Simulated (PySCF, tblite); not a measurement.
# C₂H₁₀B₃F₂N₃: geometry, infrared bands and NMR shifts

Wanted: the infrared bands and NMR shifts of C₂H₁₀B₃F₂N₃ (`CNB(N)N(C)BB(F)F`), by calculation.

The runs use tblite 0.8.0 and PySCF 2.14.0, with density-fitted response routines of our own; the level of theory stands in each step. All values are computed, except where a source is named. Atoms are numbered from 0 throughout.

**1. The molecule as given**

20 atoms, charge 0, multiplicity 1; geometry from: force field or distance geometry start.

Bonds of the start (Å): C0–N1 1.43, N1–B2 1.54, B2–N3 1.51, B2–N4 1.51, N4–C5 1.45, N4–B6 1.51, B6–B7 1.67, B7–F8 1.45, B7–F9 1.44, C0–H10 1.10, C0–H11 1.13, C0–H12 1.12, N1–H13 1.05, N3–H14 1.04, N3–H15 1.06, C5–H16 1.12, C5–H17 1.11, C5–H18 1.09, B6–H19 1.20.

**2. Geometry optimisation with GFN2-xTB**

Job settings and geometry (Å):

```
{"job": {"kind": "relax", "xc": "GFN2-xTB", "basis": "xTB"}, "charge": 0, "multiplicity": 1}
C     -2.771800     0.921800    -0.174500
N     -1.749100     0.090100    -0.727300
B     -0.494100     0.015700     0.162100
N     -0.665500    -0.741700     1.462500
N      0.856100    -0.068800    -0.508100
C      1.093000    -1.366200    -1.121200
B      2.004700     0.202700     0.438500
B      2.446500     1.776300     0.786500
F      1.755100     2.810100     0.039400
F      3.797500     2.095000     1.185000
H     -2.610800     1.247400     0.858900
H     -3.742300     0.354500    -0.288200
H     -2.937300     1.860500    -0.760900
H     -2.154500    -0.863300    -0.901800
H      0.168800    -1.314700     1.691700
H     -1.502100    -1.388200     1.448000
H      1.954600    -1.262500    -1.829700
H      1.441800    -2.036200    -0.303200
H      0.197400    -1.738900    -1.611900
H      2.906900    -0.582900     0.461500
```

Launch:

```console
$ OMP_NUM_THREADS=1 python probes_run.py task.json out
```

This one command runs all jobs of the session in turn.

Standard output:

```text
step      E/eV     max force
  0    -853.63352    4.044
  1    -854.50091    2.131
  2    -854.95976    2.359
  3    -855.13399    0.932
  4    -855.26362    0.877
  5    -855.32706    1.074
  6    -855.46088    0.860
  7    -855.51869    0.772
  8    -855.57068    0.388
  9    -855.60179    0.389
 10    -855.63876    0.650
 11    -855.68400    0.611
 12    -855.73331    0.707
 13    -855.79301    0.564
 14    -855.84539    0.529
 15    -855.91396    0.664
 16    -855.98293    0.876
 17    -856.06236    0.883
 18    -856.12927    1.418
 19    -856.21732    1.050
 20    -856.30016    0.788
 21    -856.45177    2.093
 22    -856.51353    0.779
 23    -856.59513    0.746
 24    -856.68172    1.177
 25    -856.72294    0.938
 26    -856.77926    0.454
 27    -856.81599    0.371
 28    -856.83410    0.333
 29    -856.85813    0.360
 30    -856.87367    0.389
 31    -856.89196    0.393
 32    -856.91301    0.298
 33    -856.93518    0.308
 34    -856.95228    0.330
 35    -856.97084    0.406
 36    -856.99065    0.465
 37    -857.01227    0.537
 38    -857.03222    0.353
 39    -857.05212    0.340
 40    -857.06736    0.321
 41    -857.08076    0.437
 42    -857.09229    0.289
 43    -857.09888    0.278
 44    -857.10536    0.185
 45    -857.11261    0.211
 46    -857.12025    0.213
 47    -857.12846    0.211
 48    -857.13639    0.169
 49    -857.14308    0.146
 50    -857.14771    0.140
 51    -857.15086    0.122
 52    -857.15323    0.128
 53    -857.15544    0.104
 54    -857.15768    0.096
 55    -857.15944    0.092
 56    -857.16071    0.076
 57    -857.16171    0.061
 58    -857.16256    0.061
 59    -857.16327    0.063
 60    -857.16391    0.058
 61    -857.16465    0.069
 62    -857.16552    0.069
 63    -857.16634    0.060
 64    -857.16695    0.055
 65    -857.16747    0.053
 66    -857.16809    0.055
 67    -857.16882    0.057
 68    -857.16945    0.053
 69    -857.16987    0.045
 70    -857.17020    0.042
 71    -857.17063    0.063
 72    -857.17122    0.077
 73    -857.17188    0.063
 74    -857.17251    0.069
 75    -857.17321    0.069
 76    -857.17426    0.088
 77    -857.17586    0.130
 78    -857.17778    0.123
 79    -857.17950    0.086
 80    -857.18081    0.080
 81    -857.18192    0.074
 82    -857.18306    0.093
 83    -857.18388    0.089
 84    -857.18458    0.066
 85    -857.18518    0.058
 86    -857.18631    0.090
 87    -857.18744    0.113
 88    -857.18974    0.120
 89    -857.19176    0.107
 90    -857.19296    0.185
 91    -857.19583    0.104
 92    -857.19806    0.106
 93    -857.20135    0.156
 94    -857.20254    0.096
 95    -857.20343    0.073
 96    -857.20460    0.091
 97    -857.20560    0.092
 98    -857.20746    0.060
 99    -857.20852    0.074
100    -857.20968    0.066
101    -857.21045    0.058
102    -857.21105    0.048
103    -857.21156    0.080
104    -857.21226    0.061
105    -857.21316    0.048
106    -857.21363    0.038
107    -857.21410    0.035
108    -857.21441    0.046
109    -857.21463    0.056
110    -857.21482    0.060
111    -857.21509    0.056
112    -857.21551    0.054
113    -857.21610    0.050
114    -857.21684    0.053
115    -857.21769    0.058
116    -857.21873    0.064
117    -857.21997    0.073
118    -857.22121    0.064
119    -857.22210    0.061
120    -857.22261    0.053
121    -857.22298    0.053
122    -857.22351    0.050
123    -857.22518    0.070
124    -857.22707    0.089
125    -857.22993    0.118
126    -857.23285    0.107
127    -857.23535    0.107
128    -857.23734    0.085
129    -857.23900    0.090
130    -857.24006    0.105
131    -857.24096    0.083
132    -857.24190    0.087
133    -857.24312    0.096
134    -857.24437    0.084
135    -857.24591    0.083
136    -857.24671    0.080
137    -857.24756    0.076
138    -857.24814    0.053
139    -857.24857    0.048
140    -857.24906    0.052
141    -857.24967    0.065
142    -857.25037    0.067
143    -857.25118    0.070
144    -857.25213    0.065
145    -857.25329    0.087
146    -857.25450    0.080
147    -857.25560    0.066
148    -857.25634    0.068
149    -857.25698    0.055
150    -857.25753    0.057
151    -857.25802    0.045
152    -857.25841    0.053
153    -857.25884    0.074
154    -857.25939    0.076
155    -857.25996    0.053
156    -857.26040    0.043
157    -857.26067    0.043
158    -857.26084    0.050
159    -857.26098    0.026
160    -857.26106    0.015
161    -857.26113    0.015
162    -857.26122    0.021
163    -857.26135    0.024
164    -857.26152    0.028
165    -857.26175    0.039
166    -857.26205    0.050
167    -857.26248    0.059
168    -857.26309    0.065
169    -857.26380    0.071
170    -857.26435    0.046
171    -857.26476    0.044
172    -857.26509    0.040
173    -857.26549    0.046
174    -857.26576    0.039
175    -857.26600    0.043
176    -857.26626    0.033
177    -857.26655    0.034
178    -857.26682    0.034
179    -857.26704    0.035
180    -857.26717    0.032
181    -857.26728    0.025
182    -857.26735    0.015
183    -857.26739    0.014
184    -857.26742    0.013
185    -857.26746    0.014
186    -857.26750    0.015
187    -857.26755    0.014
188    -857.26761    0.018
189    -857.26770    0.022
190    -857.26782    0.030
191    -857.26795    0.024
192    -857.26804    0.024
193    -857.26808    0.015
194    -857.26811    0.011
195    -857.26814    0.011
196    -857.26817    0.010
197    -857.26820    0.011
198    -857.26823    0.012
199    -857.26825    0.011
200    -857.26828    0.013
201    -857.26831    0.017
202    -857.26838    0.025
203    -857.26848    0.031
204    -857.26862    0.030
205    -857.26880    0.035
206    -857.26896    0.035
207    -857.26912    0.031
208    -857.26928    0.028
209    -857.26941    0.025
210    -857.26947    0.032
211    -857.26953    0.011
212    -857.26955    0.009
```

Hardware: 1 thread of Arm Neoverse V2, shared host.

Relaxation path: (not every step is listed)

```tsv
step	energy from step 0 (eV)	largest force (eV/Å)
0	0.0000	4.0444
1	-0.8674	2.1310
2	-1.3262	2.3594
3	-1.5005	0.9316
4	-1.6301	0.8767
5	-1.6935	1.0738
6	-1.8274	0.8604
7	-1.8852	0.7715
8	-1.9372	0.3885
27	-3.1825	0.3713
46	-3.4867	0.2133
65	-3.5340	0.0527
84	-3.5511	0.0663
103	-3.5780	0.0799
122	-3.5900	0.0496
141	-3.6162	0.0652
160	-3.6275	0.0154
179	-3.6335	0.0351
198	-3.6347	0.0121
207	-3.6356	0.0307
208	-3.6358	0.0282
209	-3.6359	0.0253
210	-3.6359	0.0322
211	-3.6360	0.0112
212	-3.6360	0.0086
```

Close pairs (by a distance rule), those that changed most:

```tsv
bond	before (Å)	after (Å)	change (Å)
N1–B2	1.540	1.406	-0.134
N4–B6	1.513	1.388	-0.125
B7–F8	1.451	1.333	-0.118
B2–N3	1.515	1.406	-0.109
B7–F9	1.444	1.338	-0.106
N3–H15	1.057	1.003	-0.054
N1–H13	1.051	1.007	-0.044
C0–H11	1.130	1.092	-0.038
```

The next job starts from the end point, and lists it.

**3. Infrared spectrum with GFN2-xTB**

Job settings and geometry (Å):

```
{"job": {"kind": "ir", "xc": "GFN2-xTB", "basis": "xTB"}, "charge": 0, "multiplicity": 1}
C     -2.818096     0.289319    -0.126216
N     -1.485606    -0.078723    -0.545047
B     -0.308134    -0.054430     0.223742
N     -0.313901     0.332237     1.575032
N      0.961071    -0.500369    -0.387331
C      0.862063    -1.533912    -1.408617
B      2.178623     0.080938    -0.060541
B      2.238809     1.353972     1.028499
F      1.846086     2.599070     0.759237
F      2.708186     1.286769     2.279548
H     -2.924123     0.124422     0.944269
H     -3.559426    -0.325501    -0.641007
H     -3.039139     1.341928    -0.338676
H     -1.419649    -0.230832    -1.537823
H      0.494006     0.258356     2.163463
H     -1.080239     0.808162     2.014190
H      1.827595    -2.017034    -1.545610
H      0.125462    -2.284603    -1.119465
H      0.559452    -1.105279    -2.368764
H      3.141812    -0.333812    -0.601642
```

Standard output:

```text
mode    cm-1     km/mol
  1      36.5      0.38
  2      56.8      0.57
  3      82.2      0.09
  4      88.8      0.41
  5      92.4      0.13
  6     130.4      0.27
  7     146.9      0.62
  8     191.5      2.69
  9     253.5     13.35
 10     263.6      8.03
 11     299.9      1.59
 12     311.1      3.45
 13     392.3     30.67
 14     413.4    132.67
 15     414.6      4.39
 16     474.1      1.65
 17     491.2     12.35
 18     520.1     75.82
 19     546.8     35.85
 20     574.0    137.84
 21     686.5     25.16
 22     743.7     55.85
 23     752.8      7.00
 24     828.9     15.62
 25    1027.0      5.36
 26    1052.4     17.69
 27    1079.4     34.14
 28    1088.3     61.68
 29    1101.5      0.88
 30    1115.1      6.04
 31    1142.1    326.05
 32    1170.0     53.13
 33    1211.4    208.32
 34    1248.9    168.11
 35    1354.3    152.04
 36    1397.4     25.89
 37    1413.7     83.88
 38    1427.2     28.35
 39    1453.5    252.21
 40    1483.1     12.15
 41    1488.1     16.82
 42    1496.5     14.24
 43    1500.2     21.36
 44    1523.8    195.75
 45    2543.8    192.23
 46    2907.8     68.12
 47    2936.8     47.24
 48    2972.9     58.51
 49    2988.1     35.77
 50    3019.3     31.94
 51    3023.1     26.68
 52    3484.4      2.23
 53    3534.1      3.10
 54    3576.3      1.42
```

The strongest bands and the atoms that carry them (share of the mass-weighted mode):

```tsv
cm⁻¹	km/mol	atoms
574	137.8	B2 51 %, N4 11 %
1142	326.1	B7 69 %, F9 16 %, F8 11 %
1211	208.3	B7 56 %, F8 12 %
1249	168.1	B2 30 %, N4 20 %, H13 19 %
1354	152.0	B2 40 %, H13 28 %
1454	252.2	B2 26 %, N1 25 %, H12 13 %
1524	195.8	H15 35 %, H14 33 %, N3 16 %
2544	192.2	H19 92 %
```

**4. Nuclear shieldings: PBE0/pcSseg-1**

Settings changed since step 3:

```diff
@@ -1,2 +1,2 @@
-{"job": {"kind": "ir", "xc": "GFN2-xTB", "basis": "xTB"}, "charge": 0, "multiplicity": 1}
+{"job": {"kind": "nmr", "xc": "PBE0", "basis": "pcSseg-1"}, "charge": 0, "multiplicity": 1}
 C     -2.818096     0.289319    -0.126216
```

Method: GIAO PBE0/pcSseg-1 NMR shielding, non-relativistic, gas phase.

Standard output:

```text
coarse grid: 16992 points
cycle   1  E = -520.1857947112  dE =  1.171e+00  |g| = 7.592e-01  |ddm| = 3.867e+00
cycle   2  E = -520.1242090558  dE =  6.159e-02  |g| = 1.012e+00  |ddm| = 1.121e+00
cycle   3  E = -520.2931593227  dE = -1.690e-01  |g| = 8.262e-02  |ddm| = 6.416e-01
cycle   4  E = -520.2945593580  dE = -1.400e-03  |g| = 3.345e-02  |ddm| = 8.880e-02
cycle   5  E = -520.2947662890  dE = -2.069e-04  |g| = 1.387e-02  |ddm| = 2.749e-02
cycle   6  E = -520.2948068039  dE = -4.051e-05  |g| = 2.286e-03  |ddm| = 1.104e-02
cycle   7  E = -520.2948078980  dE = -1.094e-06  |g| = 8.228e-04  |ddm| = 2.405e-03
final grid: 165944 points
cycle   8  E = -520.3499550800  dE = -8.475e-05  |g| = 1.057e-02  |ddm| = 3.871e-02
cycle   9  E = -520.3499423572  dE =  1.272e-05  |g| = 1.311e-02  |ddm| = 1.684e-02
cycle  10  E = -520.3499797575  dE = -3.740e-05  |g| = 1.549e-03  |ddm| = 9.501e-03
cycle  11  E = -520.3499802887  dE = -5.312e-07  |g| = 3.852e-04  |ddm| = 1.321e-03
cycle  12  E = -520.3499803151  dE = -2.642e-08  |g| = 1.458e-04  |ddm| = 3.301e-04
cycle  13  E = -520.3499803198  dE = -4.678e-09  |g| = 3.037e-05  |ddm| = 1.322e-04
cycle  14  E = -520.3499803200  dE = -1.905e-10  |g| = 7.987e-06  |ddm| = 2.773e-05
converged SCF energy = -520.3499803200

GIAO shielding tensors (ppm)
atom      isotropic    diamagn.    paramagn.     s11        s22        s33       span
  0 C      155.953     242.374     -86.421    132.708    148.770    186.381     53.673
  1 N      203.019     325.255    -122.236    160.070    213.568    235.419     75.349
  2 B       76.064     199.188    -123.124     50.056     75.626    102.510     52.454
  3 N      203.612     321.198    -117.586    172.286    213.146    225.405     53.119
  4 N       97.708     326.911    -229.204    -55.585    109.923    238.786    294.372
  5 C      142.536     246.126    -103.589    114.033    130.754    182.822     68.789
  6 B       59.039     201.412    -142.373     24.825     34.979    117.313     92.488
  7 B       70.562     196.435    -125.873     32.314     86.171     93.201     60.887
  8 F      219.459     471.285    -251.826     38.588    267.585    352.204    313.616
  9 F      219.717     467.909    -248.192     27.372    273.682    358.098    330.726
 10 H       29.026      29.820      -0.793     24.824     28.450     33.805      8.981
 11 H       28.832      27.328       1.504     23.682     26.922     35.893     12.211
 12 H       28.745      28.367       0.377     23.562     26.603     36.069     12.506
 13 H       29.751      36.394      -6.643     20.698     31.611     36.944     16.246
 14 H       29.587      35.331      -5.745     23.134     27.125     38.501     15.367
 15 H       29.536      33.991      -4.454     22.620     28.345     37.643     15.024
 16 H       28.389      29.463      -1.074     24.582     27.280     33.304      8.723
 17 H       28.678      30.740      -2.062     24.588     27.763     33.683      9.094
 18 H       28.473      30.828      -2.355     24.572     26.674     34.173      9.602
 19 H       26.408      31.068      -4.660     24.859     26.191     28.173      3.314
```

Wall time 37 s (1 thread of Arm Neoverse V2, shared host); peak memory 0.97 GiB.

The references, computed at this level on geometries of the same kind, shield at (ppm): 1H TMS 31.72, 13C TMS 186.9, 19F CFCl3 170.9, 15N NH3 267.7, 11B BF3·OEt2 100.1. Their shielding less the atom's gives the shift. The references are single molecules in the gas phase, so shifts against H2O, NH3, PH3, H3PO4 or CFCl3 are not on the usual liquid scales and can be off by tens of ppm. Atoms listed in one row are averaged.

```tsv
atoms	environment	σ (ppm)	δ (ppm)	δ scaled to CDCl3
C5	methyl carbon bonded to N	142.5	44.4	41.4
C0	methyl carbon bonded to N	156.0	31.0	28.3
H19	hydrogen on a boron bonded to B, N	26.41	5.31	–
H16, H17, H18	hydrogen on a methyl carbon bonded to N	28.51	3.20	3.13
H10, H11, H12	hydrogen on a methyl carbon bonded to N	28.87	2.85	2.79
H14, H15	hydrogen on a nitrogen bonded to B	29.56	2.16	–
H13	hydrogen on a nitrogen bonded to C, B	29.75	1.97	–
N4	nitrogen bonded to C, 2 B	97.7	170.0	–
N1	nitrogen bonded to C, B, H	203.0	64.7	–
N3	nitrogen bonded to B, 2 H	203.6	64.1	–
B6	boron bonded to B, N, H	59.0	41.0	–
B7	boron bonded to B, 2 F	70.6	29.5	–
B2	boron bonded to 3 N	76.1	24.0	–
F8, F9	fluorine bonded to B	219.6	-48.6	–
```

The scaled column applies a straight-line fit of computed shieldings to shifts measured in CDCl3, and one for carbons that bear F (root-mean-square error 0.16 ppm for H, 1.9 ppm for C).

Charges from the same density, by scheme (e):

```tsv
atoms	Mulliken	IAO	Hirshfeld	ESP fit
C0	-0.10	-0.30	-0.06	-0.20
N1	-0.56	-0.43	-0.19	-0.39
B2	0.64	0.34	0.20	0.25
N3	-0.51	-0.59	-0.25	-0.79
N4	-0.66	-0.27	-0.15	0.07
C5	-0.08	-0.29	-0.06	-0.34
B6	-0.03	-0.08	0.05	-0.19
B7	0.64	0.60	0.22	0.66
F8, F9	-0.31	-0.32	-0.16	-0.31
```

Mayer bond orders: C0–N1 0.98, N1–B2 1.17, B2–N3 1.18, B2–N4 0.90, N4–C5 0.94, N4–B6 1.37, B6–B7 1.01, B7–F8 1.08, B7–F9 1.04.

**5. Results**

| quantity | value |
| --- | --- |
| strongest single infrared mode (GFN2-xTB) | 1142 cm⁻¹, 326 km/mol |
| zero-point energy (GFN2-xTB) | 93.7 kcal/mol |
| 13C shifts against TMS (PBE0/pcSseg-1) | 44.4, 31.0 ppm |
| 1H shifts against TMS (PBE0/pcSseg-1, means over atoms taken as alike) | 5.31, 3.20, 2.85, 2.16, 1.97 ppm |
| 15N shifts against NH3 (PBE0/pcSseg-1) | 170.0, 64.7, 64.1 ppm |
| 11B shifts against BF3·OEt2 (PBE0/pcSseg-1) | 41.0, 29.5, 24.0 ppm |
| 19F shifts against CFCl3 (PBE0/pcSseg-1, means over atoms taken as alike) | -48.6 ppm |

In words: The optimisation took 212 steps and gained 3.636 eV; among the close pairs (by a distance rule), N1–B2 changed most, from 1.540 to 1.406 Å. All 54 modes are real, so the xTB geometry is a minimum. The strongest single mode, at 1142 cm⁻¹, moves mainly B7. Unscaled tight-binding wavenumbers are off by several per cent, some by more. Its intensities can rank the bands wrongly. At PBE0/pcSseg-1: The widest tensor belongs to F8, F9: span 322 ppm, with a paramagnetic part of -250 ppm.
